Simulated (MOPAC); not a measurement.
# C2H7BOS (SMILES CCB(O)S) at AM1

Aim: the vertical ionisation energy of C2H7BOS at AM1, from 2 runs. 

The results are computed with MOPAC 23.2.5.

11 further runs of the same task are left out: 2 that didn't finish, 9 set aside as unsound or not needed.

### 1 The molecule

C2H7BOS: 12 atoms, total charge 0, spin state singlet. As SMILES, `CCB(O)S`. Geometry: optimised at AM1. This is one conformer, not always the lowest.

Bond lengths: C1–C2 1.502 Å, C2–B3 1.554 Å, B3–O4 1.341 Å, B3–S5 1.779 Å, C1–H6 1.117 Å, C1–H7 1.117 Å, C1–H8 1.117 Å, C2–H9 1.116 Å, C2–H10 1.116 Å, O4–H11 0.963 Å, S5–H12 1.323 Å. Some angles: C1–C2–B3 114.8°, C2–B3–O4 117.5°, C2–B3–S5 121.6°, O4–B3–S5 120.9°, C1–C2–H9 110.9°, C1–C2–H10 110.9°, B3–C2–H9 105.5°, B3–C2–H10 105.5°, C2–C1–H6 110.6°, C2–C1–H7 110.2°.

### 2 The harmonic vibrations at AM1

Contents of c2h7bos.mop:

```
AM1 FORCE THERMO(200,600,200) THREADS=1 AUX(PRECISION=6)
C2H7BOS

C -0.931517 1 -0.433298 1 1.235110 1
C 0.096200 1 0.403691 1 0.528109 1
B 0.411995 1 -0.043055 1 -0.926523 1
O -0.244396 1 -1.111660 1 -1.401478 1
S 1.597596 1 0.822950 1 -1.931022 1
H -1.903938 1 -0.409416 1 0.686030 1
H -1.096415 1 -0.049190 1 2.271088 1
H -0.597336 1 -1.497322 1 1.297317 1
H -0.241967 1 1.464465 1 0.447569 1
H 1.073103 1 0.373261 1 1.067448 1
H 0.046565 1 -1.274370 1 -2.305119 1
H 1.936904 1 1.742801 1 -1.042440 1
```

Launch:

```
$ mopac c2h7bos.mop
```

c2h7bos.out:

```text
MOPAC v23.2.5
AM1 CALCULATION RESULTS
[...]
           Empirical Formula: C2 H7 O B S  =    12 atoms
      MOLECULAR POINT GROUP   :   Cs
[...]
 DIPOLE           X         Y         Z       TOTAL
 POINT-CHG.     0.068    -0.108    -0.001     0.128
 HYBRID        -0.120    -0.825     0.001     0.834
 SUM           -0.051    -0.933     0.000     0.935
          GRADIENT NORM =   0.01232
[...]
          ZERO POINT ENERGY      58.888 KCAL/MOL
[...]
 FREQUENCY            26.79         C  1 -- C  2         +27.1% (999.0%)      0.0%
[...]
 FREQUENCY           136.42         C  1 -- H  7         +29.1% (433.8%)      0.0%
[...]
 FREQUENCY          3064.20         C  1 -- H  6         +32.5% ( 58.6%)     97.6%
[...]
 FREQUENCY          3107.30         C  2 -- H 10         +47.5% ( 68.0%)     96.9%
[...]
 FREQUENCY          3153.32         C  1 -- H  8         +33.6% ( 55.9%)     96.7%
[...]
 FREQUENCY          3475.34         O  4 -- H 11         +99.6% (100.0%)     99.9%
[...]
   TEMP. (K)   PARTITION FUNCTION   H.O.F.    ENTHALPY  HEAT CAPACITY ENTROPY
                                   KCAL/MOL   CAL/MOLE    CAL/K/MOL  CAL/K/MOL
 298.00  VIB.     0.7536D+02                  2591.3021    17.1294    17.2849
         ROT.     0.1523D+06                   888.2803     2.9808    26.6950
         INT.     0.1148D+08                  3479.5824    20.1102    43.9798
         TRA.     0.8247D+27                  1480.4672     4.9680    39.3999
         TOT.                     -107.684    4960.0496    25.0782    83.3798
 200.00  VIB.     0.1773D+02                  1180.5000    11.6870    11.6160
         ROT.     0.8372D+05                   596.1613     2.9808    25.5063
[...]
           FORCE CONSTANT IN CARTESIAN COORDINATES (Millidynes/A)
    ATOM   CHEMICAL       X               Y               Z
   NUMBER   SYMBOL  FORCE CONSTANT  FORCE CONSTANT  FORCE CONSTANT
      1       C        8.806998        8.139618        8.027232
      2       C        9.337292        9.156175        7.925677
      3       B        7.895604       11.090560        1.948699
      4       O        6.661660        9.701405        0.463789
      5       S        4.274168        3.043247        0.194295
      6       H        1.352553        1.675584        3.699076
      7       H        1.336608        4.749231        0.647549
      8       H        1.340249        1.661055        3.725909
      9       H        1.355825        1.552872        3.716961
     10       H        1.368227        1.567223        3.690209
[...]
 * JOB ENDED NORMALLY *
[...]
```

Wall time 0.16 s (1 thread of Arm Neoverse V2, shared host).

### 3 The doublet cation: the energy at AM1

Contents of job.mop:

```
AM1 DISP UHF CHARGE=1 1SCF THREADS=1 AUX(PRECISION=6)
C2H7BOS, AM1

C     -0.931517 1    -0.433298 1     1.235110 1
C      0.096200 1     0.403691 1     0.528109 1
B      0.411995 1    -0.043055 1    -0.926523 1
O     -0.244396 1    -1.111660 1    -1.401478 1
S      1.597596 1     0.822950 1    -1.931022 1
H     -1.903938 1    -0.409416 1     0.686030 1
H     -1.096415 1    -0.049190 1     2.271088 1
H     -0.597336 1    -1.497322 1     1.297317 1
H     -0.241967 1     1.464465 1     0.447569 1
H      1.073103 1     0.373261 1     1.067448 1
H      0.046565 1    -1.274370 1    -2.305119 1
H      1.936904 1     1.742801 1    -1.042440 1
```

Launch:

```
$ mopac job.mop
```

job.out (excerpt; [...] marks lines left out):

```text
MOPAC v23.2.5
AM1 CALCULATION RESULTS
[...]
           Empirical Formula: C2 H7 O B S  =    12 atoms
      MOLECULAR POINT GROUP   :   Cs
[...]
     SCF FIELD WAS ACHIEVED
[...]
                              SUM =        111.88544 KCAL/MOL = FINAL HEAT OF FORMATION
          TOTAL ENERGY            =       -930.08683 EV
          ELECTRONIC ENERGY       =      -3090.78308 EV
          CORE-CORE REPULSION     =       2160.69625 EV
          COSMO AREA              =        128.26 SQUARE ANGSTROMS
          COSMO VOLUME            =        117.53 CUBIC ANGSTROMS
          IONIZATION POTENTIAL    =         15.604804 EV
          ALPHA SOMO LUMO (EV)    =        -15.754 -6.261
          BETA  SOMO LUMO (EV)    =        -15.605 -9.182
          NO. OF ALPHA ELECTRONS  =         15
          NO. OF BETA  ELECTRONS  =         14
          MOLECULAR WEIGHT        =         89.9467         POINT GROUP:  Cs
[...]
                             CARTESIAN COORDINATES
   1    C       -0.931517000    -0.433298000     1.235110000
[...]
              NET ATOMIC CHARGES AND DIPOLE CONTRIBUTIONS
  ATOM NO.   TYPE          CHARGE      No. of ELECS.   s-Pop       p-Pop
    1          C          -0.209247        4.2092     1.22177     2.98748
    2          C          -0.200145        4.2001     1.23217     2.96797
    3          B          -0.030267        3.0303     1.23992     1.79035
    4          O          -0.152184        6.1522     1.84074     4.31144
    5          S           0.737423        5.2626     1.87675     3.38583
    6          H           0.101654        0.8983     0.89835
    7          H           0.117735        0.8823     0.88226
    8          H           0.101768        0.8982     0.89823
    9          H           0.117147        0.8829     0.88285
   10          H           0.117426        0.8826     0.88257
   11          H           0.245737        0.7543     0.75426
   12          H           0.052953        0.9470     0.94705
 DIPOLE           X         Y         Z       TOTAL
 POINT-CHG.     3.610     2.361    -3.531     5.575
 HYBRID         0.094     0.360     0.430     0.569
 SUM            3.704     2.721    -3.102     5.545
[...]
                    (S**2)  =    0.785235
[...]
 * JOB ENDED NORMALLY *
[...]
```

Run time: 0.04 s. Hardware: 1 thread of Arm Neoverse V2, shared host.

### 4 Results

At AM1:

```
                                          quantity            value
                     run 2, AM1: heat of formation  -107.7 kcal/mol
            run 2, AM1: lowest harmonic wavenumber          27 cm⁻¹
           run 2, AM1: highest harmonic wavenumber        3475 cm⁻¹
                     run 2, AM1: zero-point energy     246.4 kJ/mol
                      doublet cation: total energy     -34.18006 Eh
        doublet cation: HOMO energy (over α and β)        -15.61 eV
        doublet cation: LUMO energy (over α and β)         -9.18 eV
                 doublet cation: heat of formation   111.9 kcal/mol
                              doublet cation: ⟨S²⟩            0.785
vertical ionisation energy (to the doublet cation)         9.521 eV
```

In words: Removing an electron at fixed nuclei costs 9.52 eV (919 kJ/mol). All 30 modes (run 2, AM1) are real, though the softest (27 cm⁻¹) is within numerical noise.
